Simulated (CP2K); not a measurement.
**PBE/DZVP-MOLOPT-SR-GTH (core potential) run of WCl4O (SMILES O=[W](Cl)(Cl)(Cl)Cl)**

What is the energy change on altering one bond length of WCl4O at PBE/DZVP-MOLOPT-SR-GTH (core potential)? 

The calculation is run with CP2K 2026.2.

2 further runs of the same task are left out: 1 that didn't finish, 1 set aside as unsound or not needed.

## 1. The molecule

WCl4O: 6 atoms, total charge 0, spin state singlet. As SMILES, `O=[W](Cl)(Cl)(Cl)Cl`. The shape is that of a PBE0-D4/def2-TZVP optimisation.

Bond lengths: O1–W2 1.668 Å, W2–Cl3 2.287 Å, W2–Cl4 2.287 Å, W2–Cl5 2.287 Å, W2–Cl6 2.287 Å. Angles: O1–W2–Cl3 104.0°, O1–W2–Cl4 103.9°, O1–W2–Cl5 103.9°, O1–W2–Cl6 103.9°, Cl3–W2–Cl4 152.1°, Cl3–W2–Cl5 86.7°, Cl3–W2–Cl6 86.7°, Cl4–W2–Cl5 86.7°, Cl4–W2–Cl6 86.7°, Cl5–W2–Cl6 152.1°.

## 2. A single-point energy at PBE/DZVP-MOLOPT-SR-GTH (core potential)

File mol.inp:

```
&GLOBAL
  PROJECT mol
  RUN_TYPE ENERGY
  PRINT_LEVEL MEDIUM
&END

&FORCE_EVAL
  METHOD QUICKSTEP
  &DFT
    BASIS_SET_FILE_NAME BASIS_MOLOPT
    POTENTIAL_FILE_NAME GTH_POTENTIALS
    CHARGE 0
    MULTIPLICITY 1
    &QS
      METHOD GPW
      EPS_DEFAULT 1.0E-10
    &END
    &MGRID
      CUTOFF 400
      REL_CUTOFF 50
      NGRIDS 4
    &END
    &POISSON
      PERIODIC NONE
      POISSON_SOLVER MULTIPOLE
    &END
    &SCF
      SCF_GUESS ATOMIC
      EPS_SCF 1.0E-06
      MAX_SCF 80
      ADDED_MOS 5
      &DIAGONALIZATION
        ALGORITHM STANDARD
      &END
      &MIXING
        METHOD PULAY_MIXING
        ALPHA 0.2
        NBUFFER 8
      &END
    &END
    &XC
      &XC_FUNCTIONAL PBE
      &END
    &END
    &PRINT
      &MOMENTS
        PERIODIC F
        REFERENCE COM
        MAX_MOMENT 1
      &END
      &MO ON
        ENERGIES T
        OCCUPATION_NUMBERS T
        NDIGITS 6
        &EACH
          QS_SCF 0
        &END
        ADD_LAST NUMERIC
      &END
      &HIRSHFELD OFF
      &END
    &END
  &END
  &SUBSYS
    &CELL
      ABC [angstrom] 10.8 9.4 10.8
      PERIODIC NONE
    &END
    &COORD
      SCALED T
      O    0.49882546   0.37151543   0.52180556
      W    0.49970880   0.54790691   0.50541667
      Cl   0.67709676   0.61779947   0.60382222
      Cl   0.32290324   0.59466968   0.39617222
      Cl   0.60430972   0.58391968   0.32395741
      Cl   0.39569120   0.62848457   0.67604259
    &END
    &KIND O
      BASIS_SET DZVP-MOLOPT-SR-GTH-q6
      POTENTIAL GTH-PBE-q6
    &END
    &KIND W
      BASIS_SET DZVP-MOLOPT-SR-GTH-q14
      POTENTIAL GTH-PBE-q14
    &END
    &KIND Cl
      BASIS_SET DZVP-MOLOPT-SR-GTH-q7
      POTENTIAL GTH-PBE-q7
    &END
  &END
&END
```

Command:

```bash
$ OMP_NUM_THREADS=1 cp2k.psmp mol.inp > mol.out
```

What it wrote:

```text
CP2K| version string:                                       CP2K version 2026.2
[...]
 GLOBAL| Method name                                                        CP2K
[...]
 GLOBAL| Run type                                                         ENERGY
[...]
 DFT| Spin restricted Kohn-Sham (RKS) calculation                            RKS
 DFT| Multiplicity                                                             1
[...]
 DFT| Charge                                                                   0
[...]
 FUNCTIONAL| PBE:
 QS| Method:                                                                 GPW
[...]
 QS| Density cutoff [a.u.]:                                                200.0
[...]
 QS| Relative density cutoff [a.u.]:                                        25.0
[...]
                             - Atoms:                                          6
[...]
                             - Spherical basis functions:                     91
[...]
 Number of electrons:                                                         48
[...]
     1 NoMix/Diag. 0.20E+00    2.3     1.76252298      -144.4704990138 -1.44E+02
[...]
    18 Pulay/Diag. 0.20E+00    3.2     0.00000043      -144.3445704363 -2.36E-06
  *** SCF run converged in    18 steps ***
[...]
  Overlap energy of the core charge distribution:               0.00000284761572
  Self energy of the core charge distribution:               -278.77123972712945
  Core Hamiltonian energy:                                     64.73727023167183
  Hartree energy:                                              92.41989931743043
  Exchange-correlation energy:                                -22.73050310587318
  Total energy:                                              -144.34457043628461
[...]
                     Mulliken Population Analysis
 #  Atom  Element  Kind  Atomic population                           Net charge
       1     O        1          6.129822                             -0.129822
       2     W        2         13.546051                              0.453949
       3     Cl       3          7.081167                             -0.081167
       4     Cl       3          7.080889                             -0.080889
       5     Cl       3          7.080766                             -0.080766
       6     Cl       3          7.081306                             -0.081306
 # Total charge                             48.000000                 -0.000000
[...]
  Dipole moment [Debye]
    X=  0.4061203E-02 Y=  0.6448177E+00 Z= -0.7769307E-01  Total=      0.6494941
 ENERGY| Total FORCE_EVAL ( QS ) energy [hartree]           -144.344570436284613
[...]
```

Run time: 61 s. Hardware: 1 thread of Intel Xeon at 2.70GHz, shared host; peak memory 1.5 GiB.

## 3. The distorted shape

File run.inp:

```
&global
  project_name run
  run_type ENERGY
  print_level MEDIUM
&end global

&force_eval
  method Quickstep
  &dft
    basis_set_file_name BASIS_MOLOPT
    potential_file_name GTH_POTENTIALS
    &qs
      method GPW
      eps_default 1.0E-10
    &end qs
    &mgrid
      cutoff 400
      rel_cutoff 50
      ngrids 4
    &end mgrid
    ! isolated system
    &poisson
      periodic NONE
      poisson_solver MULTIPOLE
    &end poisson
    ! self-consistent field
    &scf
      scf_guess ATOMIC
      eps_scf 1.0E-06
      max_scf 30
      &ot
        minimizer DIIS
        preconditioner FULL_SINGLE_INVERSE
      &end ot
      &outer_scf
        eps_scf 1.0E-06
        max_scf 5
      &end outer_scf
    &end scf
    &xc
      &xc_functional PBE
      &end xc_functional
    &end xc
    &print
      &moments
        periodic F
        reference COM
        max_moment 1
      &end moments
      &mo_cubes
        nlumo 3
        nhomo -1
        write_cube F
      &end mo_cubes
      &hirshfeld OFF
      &end hirshfeld
    &end print
  &end dft
  ! atoms, cell and kinds
  &subsys
    ! box in angstrom
    &cell
      abc 10.8 9.7 10.8
      periodic NONE
    &end cell
    &coord
      O     -0.011481    -1.995905     0.213065
      W     -0.000510    -0.089070     0.009510
      Cl     1.915280     0.567920     1.072290
      Cl    -1.910010     0.350500    -1.170330
      Cl     1.129180     0.249450    -1.950250
      Cl    -1.123900     0.668360     1.852270
    &end coord
    &topology
      &center_coordinates
      &end center_coordinates
    &end topology
    &kind O
      basis_set DZVP-MOLOPT-SR-GTH-q6
      potential GTH-PBE-q6
    &end kind
    &kind W
      basis_set DZVP-MOLOPT-SR-GTH-q14
      potential GTH-PBE-q14
    &end kind
    &kind Cl
      basis_set DZVP-MOLOPT-SR-GTH-q7
      potential GTH-PBE-q7
    &end kind
  &end subsys
&end force_eval
```

Command:

```bash
$ OMP_NUM_THREADS=1 cp2k.psmp -i run.inp > run.out 2>&1
```

What it wrote:

```text
CP2K| version string:                                       CP2K version 2026.2
[...]
 GLOBAL| Method name                                                        CP2K
[...]
 GLOBAL| Run type                                                         ENERGY
[...]
 DFT| Spin restricted Kohn-Sham (RKS) calculation                            RKS
 DFT| Multiplicity                                                             1
[...]
 DFT| Charge                                                                   0
[...]
 FUNCTIONAL| PBE:
 QS| Method:                                                                 GPW
[...]
 QS| Density cutoff [a.u.]:                                                200.0
[...]
 QS| Relative density cutoff [a.u.]:                                        25.0
[...]
                             - Atoms:                                          6
[...]
                             - Spherical basis functions:                     91
[...]
 Number of electrons:                                                         48
[...]
     1 OT DIIS     0.80E-01    2.6     0.16865260      -141.2518306626 -1.41E+02
[...]
     9 OT DIIS     0.80E-01    3.3     0.00000064      -144.3056009255 -7.65E-11
  *** SCF run converged in     9 steps ***
[...]
  Overlap energy of the core charge distribution:               0.00000003922979
  Self energy of the core charge distribution:               -278.77123972712945
  Core Hamiltonian energy:                                     64.25199651678643
  Hartree energy:                                              92.80787866321583
  Exchange-correlation energy:                                -22.59423641757108
  Total energy:                                              -144.30560092546847
[...]
                     Mulliken Population Analysis
 #  Atom  Element  Kind  Atomic population                           Net charge
       1     O        1          6.275379                             -0.275379
       2     W        2         13.481927                              0.518073
       3     Cl       3          7.060772                             -0.060772
       4     Cl       3          7.060575                             -0.060575
       5     Cl       3          7.060448                             -0.060448
       6     Cl       3          7.060899                             -0.060899
 # Total charge                             48.000000                  0.000000
[...]
  Dipole moment [Debye]
    X=  0.1065214E-01 Y=  0.1793110E+01 Z= -0.2000639E+00  Total=      1.8042681
[...]
 HOMO - LUMO gap [eV] :    2.096109
 ENERGY| Total FORCE_EVAL ( QS ) energy [hartree]           -144.305600925468468
[...]
```

Wall time 3.6 min (1 thread of Intel Xeon at 2.70GHz, shared host); peak memory 0.93 GiB.

## 4. Results

Level: PBE/DZVP-MOLOPT-SR-GTH (core potential).

| quantity | value |
| --- | --- |
| first shape: total energy | -144.34457 Eh |
| first shape: dipole moment | 0.65 D |
| first shape: HOMO energy | -7.49 eV |
| first shape: LUMO energy | -5.43 eV |
| first shape: HOMO–LUMO gap | 2.06 eV |
| distorted shape: total energy | -144.30560 Eh |
| distorted shape: dipole moment | 1.80 D |
| distorted shape: HOMO energy | -7.66 eV |
| distorted shape: LUMO energy | -5.57 eV |
| distorted shape: HOMO–LUMO gap | 2.10 eV |
| energy change with the O1–W2 bond stretched from 1.668 to 1.918 Å | 1.060 eV |

What this shows: With the O1–W2 bond stretched from 1.668 to 1.918 Å the energy rises by 1.06 eV (24 kcal/mol). The first shape isn't relaxed at this level, so the change isn't measured from a minimum.
